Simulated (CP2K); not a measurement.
# IF (iodine monofluoride) at PM3

What is the vertical singlet–triplet gap of IF (iodine monofluoride) at PM3? 

The calculation is run with CP2K 2026.2.

8 further runs of the same task are left out: 6 that didn't finish, 2 set aside as unsound or not needed.

## (1) The molecule

IF has 2 atoms, charge 0, and is taken as a singlet. As SMILES, `FI`. The bond length is the measured one.

Bond lengths: F1–I2 1.910 Å.

## (2) A single-point energy at PM3

calc.inp

```
&GLOBAL
  PROJECT_NAME calc
  RUN_TYPE ENERGY
  PRINT_LEVEL MEDIUM
&END GLOBAL

&FORCE_EVAL
  METHOD Quickstep
  &DFT
    CHARGE 0
    MULTIPLICITY 1
    # Quickstep
    &QS
      METHOD PM3
      EPS_DEFAULT 1.0E-10
      &SE
        &COULOMB
          CUTOFF [angstrom] 50
          RC_RANGE [angstrom] 0
        &END COULOMB
        &EXCHANGE
          CUTOFF [angstrom] 50
          RC_RANGE [angstrom] 0
        &END EXCHANGE
      &END SE
    &END QS
    # no periodic images
    &POISSON
      PERIODIC NONE
      POISSON_SOLVER ANALYTIC
    &END POISSON
    &SCF
      SCF_GUESS ATOMIC
      EPS_SCF 1.0E-06
      MAX_SCF 30
      &OT ON
        MINIMIZER DIIS
        PRECONDITIONER FULL_SINGLE_INVERSE
      &END OT
      &OUTER_SCF
        EPS_SCF 1.0E-06
        MAX_SCF 10
      &END OUTER_SCF
    &END SCF
    &PRINT
      &MOMENTS
        PERIODIC F
        REFERENCE COM
        MAX_MOMENT 1
      &END MOMENTS
      &MO_CUBES
        NLUMO 1
        NHOMO -1
        WRITE_CUBE F
      &END MO_CUBES
      &HIRSHFELD OFF
      &END HIRSHFELD
    &END PRINT
  &END DFT
  # structure
  &SUBSYS
    # vacuum box
    &CELL
      ABC [angstrom] 16 16 17.9
      PERIODIC NONE
    &END CELL
    &COORD
      F      0.000000     0.000000     0.000000
      I      0.000000     0.000000     1.909759
    &END COORD
    &TOPOLOGY
      &CENTER_COORDINATES
      &END CENTER_COORDINATES
    &END TOPOLOGY
  &END SUBSYS
&END FORCE_EVAL
```

Started as:

```console
OMP_NUM_THREADS=1 cp2k.psmp calc.inp > calc.out
```

The log of the run:

```text
CP2K| version string:                                       CP2K version 2026.2
[...]
 GLOBAL| Method name                                                        CP2K
[...]
 GLOBAL| Run type                                                         ENERGY
[...]
                             - Atoms:                                          2
[...]
                             - Spherical basis functions:                      8
[...]
 Number of electrons:                                                         14
[...]
     1 OT DIIS     0.80E-01    0.0     0.25534153       -26.3033272474 -2.63E+01
[...]
    14 OT DIIS     0.80E-01    0.0     0.00000050       -26.7569814524 -8.88E-09
  *** SCF run converged in    14 steps ***
  Core-core repulsion energy [eV]:                            315.99332950177467
  Core Hamiltonian energy [eV]:                             -1266.18185626823060
  Two-electron integral energy [eV]:                          444.18806724538575
  Electronic energy [eV]:                                   -1044.08782264553770
  Total energy [eV]:                                         -728.09449314376309
  Atomic reference energy [eV]:                               727.75892462438821
  Heat of formation [kcal/mol]:                                -7.73839450503430
[...]
 SE_DIPOLE| Moment [Debye]          0.00000001      -0.00000001      -2.60063004
 SE_DIPOLE| Derivative [a.u.]       0.00000000       0.00000000       0.00000000
 *** WARNING in qs_scf_post_se.F:140 :: Printing of MO cube files not ***
 *** implemented for Semi-Empirical method.                           ***
 ENERGY| Total FORCE_EVAL ( QS ) energy [hartree]            -26.756981452390793
[...]
```

It took 0.52 s on 1 thread of Arm Neoverse N1, shared host; peak memory 0.14 GiB.

## (3) The triplet at the same level

mol.inp

```
&GLOBAL
   PROJECT_NAME mol
   RUN_TYPE ENERGY
   PRINT_LEVEL MEDIUM
&END GLOBAL
&FORCE_EVAL
   METHOD QUICKSTEP
   &DFT
      CHARGE 0
      MULTIPLICITY 3
      SPIN_POLARIZED T
      ! Quickstep
      &QS
         METHOD PM3
         EPS_DEFAULT 1.0E-10
         &SE
            &COULOMB
               CUTOFF [angstrom] 50
               RC_RANGE [angstrom] 0
            &END COULOMB
            &EXCHANGE
               CUTOFF [angstrom] 50
               RC_RANGE [angstrom] 0
            &END EXCHANGE
         &END SE
      &END QS
      ! isolated system
      &POISSON
         PERIODIC NONE
         POISSON_SOLVER ANALYTIC
      &END POISSON
      &SCF
         SCF_GUESS ATOMIC
         EPS_SCF 1.0E-06
         MAX_SCF 30
         &OT ON
            MINIMIZER DIIS
            PRECONDITIONER FULL_SINGLE_INVERSE
         &END OT
         &OUTER_SCF
            EPS_SCF 1.0E-06
            MAX_SCF 10
         &END OUTER_SCF
      &END SCF
      &PRINT
         &MOMENTS
            PERIODIC F
            REFERENCE COM
            MAX_MOMENT 1
         &END MOMENTS
         &MO_CUBES
            NLUMO 1
            NHOMO -1
            WRITE_CUBE F
         &END MO_CUBES
         &HIRSHFELD OFF
         &END HIRSHFELD
      &END PRINT
   &END DFT
   ! atoms, cell and kinds
   &SUBSYS
      ! box in angstrom
      &CELL
         ABC [angstrom] 16 16 17.9
         PERIODIC NONE
      &END CELL
      &COORD
         F      0.000000     0.000000     0.000000
         I      0.000000     0.000000     1.909759
      &END COORD
      &TOPOLOGY
         &CENTER_COORDINATES
         &END CENTER_COORDINATES
      &END TOPOLOGY
   &END SUBSYS
&END FORCE_EVAL
```

Started as:

```console
OMP_NUM_THREADS=1 cp2k.psmp mol.inp > mol.out
```

The log of the run:

```text
CP2K| version string:                                       CP2K version 2026.2
[...]
 GLOBAL| Method name                                                        CP2K
[...]
 GLOBAL| Run type                                                         ENERGY
[...]
                             - Atoms:                                          2
[...]
                             - Spherical basis functions:                      8
[...]
 Number of electrons:                                                          8
[...]
     1 OT DIIS     0.80E-01    0.0     0.09187683       -26.4121879701 -2.64E+01
[...]
    28 OT DIIS     0.80E-01    0.0     0.00000062       -26.6947209391 -1.66E-10
  *** SCF run converged in    28 steps ***
  Core-core repulsion energy [eV]:                            315.99332950177467
  Core Hamiltonian energy [eV]:                             -1271.91432564224692
  Two-electron integral energy [eV]:                          459.04139544360191
  Electronic energy [eV]:                                   -1042.39362792044585
  Total energy [eV]:                                         -726.40029841867135
  Atomic reference energy [eV]:                               727.75892462438821
  Heat of formation [kcal/mol]:                                31.33066708492848
[...]
 SE_DIPOLE| Moment [Debye]          0.00000294      -0.00001599      -4.27121555
 SE_DIPOLE| Derivative [a.u.]       0.00000000       0.00000000       0.00000000
 *** WARNING in qs_scf_post_se.F:140 :: Printing of MO cube files not ***
 *** implemented for Semi-Empirical method.                           ***
 ENERGY| Total FORCE_EVAL ( QS ) energy [hartree]            -26.694720939143007
[...]
```

It took 0.79 s on 1 thread of Arm Neoverse N1, shared host; peak memory 0.14 GiB.

## (4) Results

Level: PM3.

| quantity | value |
| --- | --- |
| singlet: total energy | -26.75698 Eh |
| singlet: dipole moment | 2.60 D |
| singlet: heat of formation | -7.7 kcal/mol |
| triplet: total energy | -26.69472 Eh |
| triplet: dipole moment | 4.27 D |
| triplet: heat of formation | 31.3 kcal/mol |
| vertical energy of the triplet above the singlet | 1.694 eV |

In words: At this shape the triplet lies 1.69 eV (39 kcal/mol) above the singlet.
